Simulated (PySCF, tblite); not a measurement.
# C5H17GaN2: geometry, infrared bands and NMR shifts

What infrared bands and NMR shifts should C5H17GaN2 (`C[C](C)(C)[Ga@H-]([NH3+])[CH2]N`) show?

Programs: tblite 0.8.0 and PySCF 2.14.0, with density-fitted response routines of our own. Each step states its level of theory. These are calculated values for one molecule in the gas phase, unless marked as measured. Atoms count from 0, in the outputs and in this text.

### Step 1. The molecule as given

25 atoms, charge 0, multiplicity 1; geometry from: force field or distance geometry start.

Bonds of the start (Å): C0–C1 1.52, C1–C2 1.54, C1–C3 1.54, C1–Ga4 2.02, Ga4–N5 1.91, Ga4–C6 2.01, C6–N7 1.47, C0–H8 1.12, C0–H9 1.11, C0–H10 1.11, C2–H11 1.12, C2–H12 1.10, C2–H13 1.12, C3–H14 1.11, C3–H15 1.12, C3–H16 1.12, Ga4–H17 1.62, N5–H18 1.05, N5–H19 1.05, N5–H20 1.04, C6–H21 1.11, C6–H22 1.11, N7–H23 1.03, N7–H24 1.04.

### Step 2. Optimising the geometry with GFN2-xTB

Job settings and geometry (Å):

```
{"job": {"kind": "relax", "xc": "GFN2-xTB", "basis": "xTB"}, "charge": 0, "multiplicity": 1}
C     -1.992000     1.106200    -0.412200
C     -1.151600     0.002500     0.206500
C     -1.943900    -1.310700     0.288600
C     -0.696600     0.419500     1.616000
Ga     0.484600    -0.307000    -0.941600
N      1.379300    -1.904400    -0.411100
C      1.744100     1.254400    -0.821900
N      2.530300     1.170800     0.413300
H     -2.905000     1.291800     0.201100
H     -2.323600     0.822000    -1.432400
H     -1.426300     2.054300    -0.477700
H     -2.872700    -1.171400     0.901000
H     -1.351200    -2.116200     0.752700
H     -2.254500    -1.631000    -0.735700
H     -0.125100     1.371000     1.589900
H     -0.051100    -0.370500     2.085100
H     -1.574300     0.565300     2.290400
H      0.008200    -0.468400    -2.478100
H      1.512500    -1.904900     0.633800
H      2.325400    -1.954800    -0.862500
H      0.817900    -2.731700    -0.681900
H      2.414200     1.257600    -1.702500
H      1.148300     2.192600    -0.801800
H      3.105700     2.021300     0.470200
H      3.186500     0.365800     0.320000
```

The run is started by

```bash
OMP_NUM_THREADS=1 python probes_run.py task.json out
```

This one command runs all jobs of the session in turn.

What it wrote:

```text
step      E/eV     max force
  0    -716.54583    2.654
  1    -716.79005    1.856
  2    -716.91984    0.991
  3    -716.98224    0.519
  4    -717.03397    0.501
  5    -717.06263    0.441
  6    -717.09487    0.489
  7    -717.12109    0.478
  8    -717.14135    0.328
  9    -717.15368    0.181
 10    -717.16401    0.248
 11    -717.17415    0.201
 12    -717.18112    0.171
 13    -717.18607    0.150
 14    -717.19118    0.155
 15    -717.19721    0.179
 16    -717.20325    0.150
 17    -717.20806    0.124
 18    -717.21136    0.102
 19    -717.21369    0.093
 20    -717.21545    0.091
 21    -717.21683    0.084
 22    -717.21823    0.089
 23    -717.22014    0.112
 24    -717.22264    0.162
 25    -717.22505    0.136
 26    -717.22669    0.069
 27    -717.22778    0.070
 28    -717.22891    0.092
 29    -717.23035    0.116
 30    -717.23178    0.090
 31    -717.23293    0.092
 32    -717.23389    0.073
 33    -717.23474    0.091
 34    -717.23546    0.071
 35    -717.23606    0.082
 36    -717.23672    0.092
 37    -717.23763    0.097
 38    -717.23891    0.126
 39    -717.24035    0.101
 40    -717.24157    0.114
 41    -717.24253    0.107
 42    -717.24329    0.070
 43    -717.24391    0.052
 44    -717.24449    0.061
 45    -717.24521    0.085
 46    -717.24626    0.126
 47    -717.24763    0.144
 48    -717.24886    0.096
 49    -717.24955    0.047
 50    -717.24990    0.043
 51    -717.25022    0.069
 52    -717.25065    0.065
 53    -717.25135    0.060
 54    -717.25205    0.061
 55    -717.25297    0.075
 56    -717.25408    0.084
 57    -717.25519    0.069
 58    -717.25611    0.072
 59    -717.25682    0.067
 60    -717.25748    0.113
 61    -717.25820    0.062
 62    -717.25909    0.071
 63    -717.25950    0.061
 64    -717.26020    0.067
 65    -717.26066    0.046
 66    -717.26114    0.046
 67    -717.26168    0.061
 68    -717.26251    0.098
 69    -717.26356    0.110
 70    -717.26464    0.152
 71    -717.26564    0.136
 72    -717.26737    0.084
 73    -717.26936    0.064
 74    -717.27159    0.084
 75    -717.27285    0.086
 76    -717.27348    0.079
 77    -717.27413    0.076
 78    -717.27499    0.087
 79    -717.27603    0.085
 80    -717.27707    0.056
 81    -717.27760    0.060
 82    -717.27844    0.060
 83    -717.27942    0.074
 84    -717.28077    0.110
 85    -717.28211    0.154
 86    -717.28363    0.140
 87    -717.28564    0.091
 88    -717.28763    0.077
 89    -717.28883    0.093
 90    -717.29064    0.091
 91    -717.29164    0.058
 92    -717.29257    0.051
 93    -717.29331    0.063
 94    -717.29397    0.106
 95    -717.29491    0.079
 96    -717.29587    0.097
 97    -717.29694    0.069
 98    -717.29765    0.069
 99    -717.29906    0.072
100    -717.30033    0.089
101    -717.30197    0.083
102    -717.30350    0.157
103    -717.30485    0.148
104    -717.30703    0.096
105    -717.30890    0.124
106    -717.30966    0.135
107    -717.31021    0.094
108    -717.31078    0.058
109    -717.31143    0.069
110    -717.31208    0.060
111    -717.31269    0.089
112    -717.31340    0.091
113    -717.31425    0.093
114    -717.31558    0.079
115    -717.31654    0.068
116    -717.31731    0.071
117    -717.31799    0.055
118    -717.31843    0.056
119    -717.31880    0.038
120    -717.31913    0.035
121    -717.31953    0.041
122    -717.31979    0.032
123    -717.32002    0.035
124    -717.32025    0.038
125    -717.32061    0.040
126    -717.32110    0.054
127    -717.32173    0.063
128    -717.32236    0.053
129    -717.32253    0.077
130    -717.32321    0.061
131    -717.32353    0.056
132    -717.32424    0.031
133    -717.32445    0.035
134    -717.32474    0.032
135    -717.32489    0.035
136    -717.32505    0.025
137    -717.32526    0.026
138    -717.32546    0.034
139    -717.32563    0.042
140    -717.32583    0.039
141    -717.32606    0.050
142    -717.32640    0.056
143    -717.32672    0.061
144    -717.32710    0.060
145    -717.32761    0.060
146    -717.32817    0.047
147    -717.32868    0.043
148    -717.32912    0.044
149    -717.32959    0.051
150    -717.33016    0.059
151    -717.33088    0.063
152    -717.33115    0.097
153    -717.33247    0.068
154    -717.33372    0.067
155    -717.33698    0.142
156    -717.33958    0.127
157    -717.34208    0.331
158    -717.34737    0.119
159    -717.35138    0.181
160    -717.35452    0.364
161    -717.35686    0.288
162    -717.36149    0.098
163    -717.36479    0.165
164    -717.36856    0.248
165    -717.37247    0.179
166    -717.36605    0.350
167    -717.37658    0.152
168    -717.37808    0.113
169    -717.38057    0.122
170    -717.38641    0.203
171    -717.38876    0.132
172    -717.39179    0.100
173    -717.39723    0.129
174    -717.40013    0.131
175    -717.40538    0.161
176    -717.41110    0.124
177    -717.41416    0.113
178    -717.41726    0.124
179    -717.42024    0.131
180    -717.42323    0.108
181    -717.42562    0.141
182    -717.42809    0.120
183    -717.43081    0.115
184    -717.43472    0.106
185    -717.43694    0.104
186    -717.43968    0.111
187    -717.44206    0.123
188    -717.44408    0.151
189    -717.44562    0.114
190    -717.44694    0.119
191    -717.44798    0.072
192    -717.44883    0.065
193    -717.44968    0.065
194    -717.45066    0.077
195    -717.45178    0.072
196    -717.45307    0.065
197    -717.45417    0.064
198    -717.45510    0.063
199    -717.45600    0.065
200    -717.45699    0.078
201    -717.45801    0.070
202    -717.45902    0.061
203    -717.45990    0.067
204    -717.46077    0.058
205    -717.46156    0.057
206    -717.46234    0.066
207    -717.46297    0.067
208    -717.46364    0.070
209    -717.46434    0.054
210    -717.46522    0.081
211    -717.46642    0.108
212    -717.46789    0.094
213    -717.46924    0.074
214    -717.46987    0.066
215    -717.47044    0.049
216    -717.47085    0.054
217    -717.47124    0.060
218    -717.47150    0.045
219    -717.47173    0.032
220    -717.47193    0.028
221    -717.47209    0.025
222    -717.47220    0.025
223    -717.47229    0.020
224    -717.47240    0.017
225    -717.47252    0.020
226    -717.47268    0.025
227    -717.47288    0.036
228    -717.47309    0.041
229    -717.47330    0.035
230    -717.47345    0.029
231    -717.47356    0.020
232    -717.47363    0.017
233    -717.47370    0.015
234    -717.47378    0.015
235    -717.47384    0.016
236    -717.47389    0.017
237    -717.47392    0.011
238    -717.47395    0.012
239    -717.47398    0.013
240    -717.47400    0.011
241    -717.47402    0.014
242    -717.47405    0.012
243    -717.47407    0.012
244    -717.47410    0.016
245    -717.47413    0.018
246    -717.47417    0.015
247    -717.47420    0.011
248    -717.47422    0.009
```

The steps of the relaxation: (not every step is listed)

```
step  energy from step 0 (eV)  largest force (eV/Å)
   0                   0.0000                2.6544
   1                  -0.2442                1.8560
   2                  -0.3740                0.9911
   3                  -0.4364                0.5189
   4                  -0.4881                0.5007
   5                  -0.5168                0.4408
   6                  -0.5490                0.4894
   7                  -0.5753                0.4781
   8                  -0.5955                0.3282
  31                  -0.6871                0.0923
  54                  -0.7062                0.0614
  77                  -0.7283                0.0760
 100                  -0.7545                0.0893
 123                  -0.7742                0.0349
 146                  -0.7823                0.0465
 169                  -0.8347                0.1220
 192                  -0.9030                0.0653
 215                  -0.9246                0.0494
 238                  -0.9281                0.0116
 243                  -0.9282                0.0122
 244                  -0.9283                0.0158
 245                  -0.9283                0.0185
 246                  -0.9283                0.0152
 247                  -0.9284                0.0108
 248                  -0.9284                0.0091
```

Distances of close pairs at the start and the end, largest changes first:

```
   bond  before (Å)  after (Å)  change (Å)
 Ga4–N5       1.906      2.167      +0.261
 Ga4–C6       2.010      2.062      +0.052
 C1–Ga4       2.023      2.071      +0.048
 N5–H19       1.049      1.016      -0.033
 C3–H15       1.123      1.092      -0.031
 C2–H11       1.121      1.092      -0.029
Ga4–H17       1.617      1.590      -0.026
 C2–H13       1.117      1.092      -0.025
```

The final coordinates are the input of the step that follows.

### Step 3. Harmonic vibrations with GFN2-xTB

Job settings and geometry (Å):

```
{"job": {"kind": "ir", "xc": "GFN2-xTB", "basis": "xTB"}, "charge": 0, "multiplicity": 1}
C     -2.222184     1.124689    -0.477342
C     -1.394669     0.030034     0.207368
C     -2.088696    -1.316734    -0.007864
C     -1.313958     0.333466     1.703992
Ga     0.479206    -0.007140    -0.673885
N      1.644238    -1.619518     0.186384
C      2.027774     1.307632    -0.322134
N      3.183124     0.529223    -0.834362
H     -3.242472     1.154223    -0.086371
H     -2.269907     0.941281    -1.554100
H     -1.761911     2.103186    -0.317824
H     -3.123432    -1.290313     0.341279
H     -1.564646    -2.109534     0.529450
H     -2.090774    -1.569767    -1.069941
H     -0.785629     1.274019     1.871772
H     -0.775475    -0.458231     2.228683
H     -2.309801     0.416879     2.144660
H      0.543968    -0.614463    -2.142387
H      2.533115    -1.176645    -0.096678
H      1.575934    -2.533419    -0.252384
H      1.652609    -1.741869     1.195453
H      1.983944     2.311349    -0.773042
H      2.192693     1.467845     0.752502
H      4.053094     1.043414    -0.702180
H      3.062921     0.424536    -1.841916
```

What it wrote:

```text
mode    cm-1     km/mol
  1      17.4      2.41
  2      53.4      0.46
  3      57.9      1.40
  4     108.1      4.09
  5     148.9      5.15
  6     164.4      6.37
  7     176.5      3.08
  8     215.4      0.27
  9     217.0      5.17
 10     239.0      8.35
 11     243.5      1.75
 12     263.1     11.55
 13     270.9      5.63
 14     286.1     45.35
 15     292.0     43.99
 16     365.5     23.42
 17     374.7      5.74
 18     386.4     61.31
 19     462.0     41.44
 20     508.1     14.54
 21     529.4     60.85
 22     541.3    151.96
 23     590.3    275.73
 24     637.4    188.11
 25     846.8      6.31
 26     953.6      0.01
 27     963.1      0.71
 28     964.8      0.61
 29     977.0     72.19
 30    1018.7      3.57
 31    1020.0      4.35
 32    1025.2      5.96
 33    1050.5      9.09
 34    1191.6     55.40
 35    1202.4    207.70
 36    1208.5     19.78
 37    1217.4      1.20
 38    1235.4    100.91
 39    1280.6     18.78
 40    1393.4      0.76
 41    1395.1      1.02
 42    1414.8      1.74
 43    1471.2     10.02
 44    1474.8     15.31
 45    1484.8      5.93
 46    1486.2     30.18
 47    1488.4      0.92
 48    1490.0      0.83
 49    1500.5     50.01
 50    1502.8     25.22
 51    1503.4      1.97
 52    1518.1    530.49
 53    1556.2     24.56
 54    2825.1    107.26
 55    2878.6     66.79
 56    2949.6     25.52
 57    2952.7     26.43
 58    2957.6     19.42
 59    2962.6      8.53
 60    2964.0    221.67
 61    2966.5     25.53
 62    2971.9    102.51
 63    2977.6     68.20
 64    2979.4     27.14
 65    3076.4    219.92
 66    3310.3     26.36
 67    3328.7     32.06
 68    3388.4     18.09
 69    3404.8      6.00
```

The strongest bands and the atoms that carry them (share of the mass-weighted mode):

```csv
cm⁻¹,km/mol,atoms
541,152.0,"H17 62 %, H19 11 %"
590,275.7,H17 57 %
637,188.1,"H17 28 %, H22 25 %, H21 24 %, C6 16 %"
1202,207.7,"H18 30 %, H20 17 %, H19 17 %, N5 11 %"
1518,530.5,H17 76 %
2825,107.3,H21 86 %
2964,221.7,"H16 44 %, H11 21 %, H15 12 %, H8 11 %"
3076,219.9,H18 93 %
```

### Step 4. Nuclear shieldings: PBE0/pcSseg-1

Same as in step 3 but for these lines:

```diff
@@ -1,2 +1,2 @@
-{"job": {"kind": "ir", "xc": "GFN2-xTB", "basis": "xTB"}, "charge": 0, "multiplicity": 1}
+{"job": {"kind": "nmr", "xc": "PBE0", "basis": "pcSseg-1"}, "charge": 0, "multiplicity": 1}
 C     -2.222184     1.124689    -0.477342
```

With the program's defaults for keys left out, this is: GIAO PBE0/pcSseg-1 NMR shielding, non-relativistic, gas phase.

What it wrote:

```text
coarse grid: 85584 points
cycle   1  E = -2234.1253554795  dE = -2.131e-01  |g| = 1.058e+00  |ddm| = 4.248e+00
cycle   2  E = -2234.0503555632  dE =  7.500e-02  |g| = 1.239e+00  |ddm| = 1.452e+00
cycle   3  E = -2234.2615291428  dE = -2.112e-01  |g| = 1.047e-01  |ddm| = 9.062e-01
cycle   4  E = -2234.2634348750  dE = -1.906e-03  |g| = 4.084e-02  |ddm| = 1.292e-01
cycle   5  E = -2234.2638150997  dE = -3.802e-04  |g| = 9.646e-03  |ddm| = 4.172e-02
cycle   6  E = -2234.2638373897  dE = -2.229e-05  |g| = 2.389e-03  |ddm| = 1.222e-02
cycle   7  E = -2234.2638387757  dE = -1.386e-06  |g| = 6.307e-04  |ddm| = 2.744e-03
final grid: 182640 points
cycle   8  E = -2234.2638988913  dE = -5.438e-08  |g| = 7.947e-04  |ddm| = 2.674e-03
cycle   9  E = -2234.2638987718  dE =  1.196e-07  |g| = 1.048e-03  |ddm| = 1.731e-03
cycle  10  E = -2234.2638990507  dE = -2.789e-07  |g| = 9.841e-05  |ddm| = 1.007e-03
cycle  11  E = -2234.2638990528  dE = -2.088e-09  |g| = 9.144e-06  |ddm| = 8.849e-05
cycle  12  E = -2234.2638990528  dE = -2.819e-11  |g| = 3.218e-06  |ddm| = 1.338e-05
converged SCF energy = -2234.2638990528

GIAO shielding tensors (ppm)
atom      isotropic    diamagn.    paramagn.     s11        s22        s33       span
  0 C      156.192     248.488     -92.295    137.823    145.298    185.456     47.633
  1 C      159.780     246.829     -87.050    154.708    159.327    165.304     10.596
  2 C      153.856     248.369     -94.514    135.119    142.150    184.298     49.179
  3 C      154.768     248.675     -93.907    138.852    141.079    184.373     45.521
  4 Ga    1453.419    2639.150   -1185.731   1324.282   1453.366   1582.610    258.328
  5 N      246.724     318.487     -71.764    222.987    252.574    264.611     41.624
  6 C      156.395     252.634     -96.239    134.541    148.159    186.485     51.944
  7 N      230.820     314.070     -83.250    200.804    235.964    255.693     54.889
  8 H       31.030      31.354      -0.324     27.650     28.053     37.385      9.735
  9 H       30.235      31.448      -1.214     25.499     28.657     36.548     11.049
 10 H       30.431      31.822      -1.390     25.423     29.222     36.649     11.226
 11 H       30.944      31.503      -0.559     27.502     28.050     37.281      9.779
 12 H       30.586      32.331      -1.745     25.736     29.755     36.265     10.529
 13 H       30.055      31.683      -1.628     25.514     28.566     36.084     10.570
 14 H       30.250      32.521      -2.271     25.321     29.337     36.092     10.770
 15 H       30.540      32.859      -2.319     25.814     29.601     36.204     10.390
 16 H       30.854      31.899      -1.045     27.354     27.995     37.211      9.857
 17 H       27.325      31.430      -4.105     21.822     22.980     37.175     15.353
 18 H       24.663      29.132      -4.469     12.239     22.344     39.406     27.166
 19 H       30.379      30.615      -0.236     23.903     25.701     41.533     17.629
 20 H       30.618      31.699      -1.081     24.224     26.370     41.260     17.036
 21 H       29.075      32.381      -3.306     23.035     28.642     35.547     12.512
 22 H       29.656      33.309      -3.653     25.378     29.241     34.350      8.971
 23 H       30.235      28.297       1.938     21.535     27.161     42.009     20.473
 24 H       30.895      31.039      -0.144     23.514     30.147     39.025     15.511
```

Wall time 1.9 min (1 thread of Arm Neoverse N1, shared host); peak memory 1.1 GiB.

The references, computed at this level on geometries of the same kind, shield at (ppm): 1H TMS 31.72, 13C TMS 186.9, 15N NH3 267.7. Their shielding less the atom's gives the shift. The references are single molecules in the gas phase, so shifts against H2O, NH3, PH3, H3PO4 or CFCl3 are not on the usual liquid scales and can be off by tens of ppm. Atoms listed in one row are averaged.

```
                           atoms                                     environment  σ (ppm)  δ (ppm)
                      C0, C2, C3                                   methyl carbon    154.9     32.0
                              C6                      sp3 CH2 bonded to Ga and N    156.4     30.5
                              C1       fully substituted sp3 carbon bonded to Ga    159.8     27.1
                             H17               hydrogen on a Ga bonded to 2 C, N    27.33     4.39
                   H18, H19, H20  hydrogen on a donor nitrogen of a Lewis adduct    28.55     3.16
                             H21       hydrogen on an sp3 CH2 bonded to Ga and N    29.07     2.64
                             H22       hydrogen on an sp3 CH2 bonded to Ga and N    29.66     2.06
H8, H9, H10, H11, H12 and 4 more                     hydrogen on a methyl carbon    30.55     1.17
                        H23, H24                   hydrogen on an amine nitrogen    30.57     1.15
                             Ga4                          Ga bonded to 2 C, N, H     1453        –
                              N7                                  amine nitrogen    230.8     36.9
                              N5                donor nitrogen of a Lewis adduct    246.7     21.0
```

Charges from the same density, by scheme (e):

```csv
atoms,Mulliken,IAO,Hirshfeld,ESP fit
"C0, C2, C3",-0.16,-0.40,-0.13,-0.44
C1,-0.84,-0.19,-0.08,0.43
Ga4,0.77,0.50,0.33,0.20
N5,-0.51,-0.61,-0.19,-0.35
C6,-0.44,-0.44,-0.16,0.03
N7,-0.49,-0.55,-0.21,-0.67
```

Mayer bond orders: C0–C1 1.01, C1–C2 1.01, C1–C3 1.01, C1–Ga4 0.72, Ga4–N5 0.32, Ga4–C6 0.78, C6–N7 0.94.

### Step 5. Summary of results

```
                                                               quantity                                   value
                              strongest single infrared mode (GFN2-xTB)                   1518 cm⁻¹, 530 km/mol
                                           zero-point energy (GFN2-xTB)                          132.8 kcal/mol
13C shifts against TMS (PBE0/pcSseg-1, means over atoms taken as alike)                    32.0, 30.5, 27.1 ppm
 1H shifts against TMS (PBE0/pcSseg-1, means over atoms taken as alike)  4.39, 3.16, 2.64, 2.06, 1.17, 1.15 ppm
                                 15N shifts against NH3 (PBE0/pcSseg-1)                          36.9, 21.0 ppm
                                       shieldings of Ga (PBE0/pcSseg-1)                          Ga4 1453.4 ppm
```

Over 248 steps the energy fell by 0.928 eV; of the close pairs, Ga4–N5 changed most, 1.906 to 2.167 Å. All 69 modes are real, so the xTB geometry is a minimum. The strongest single mode, at 1518 cm⁻¹, moves mainly H17. GFN2-xTB is a fitted tight-binding method: band positions and strengths are rough. Its intensities can rank the bands wrongly. At PBE0/pcSseg-1: The widest tensor belongs to Ga4: span 258 ppm, with a paramagnetic part of -1186 ppm. Spin-orbit coupling is left out, which matters for shieldings and couplings at and beside the heavy atoms.
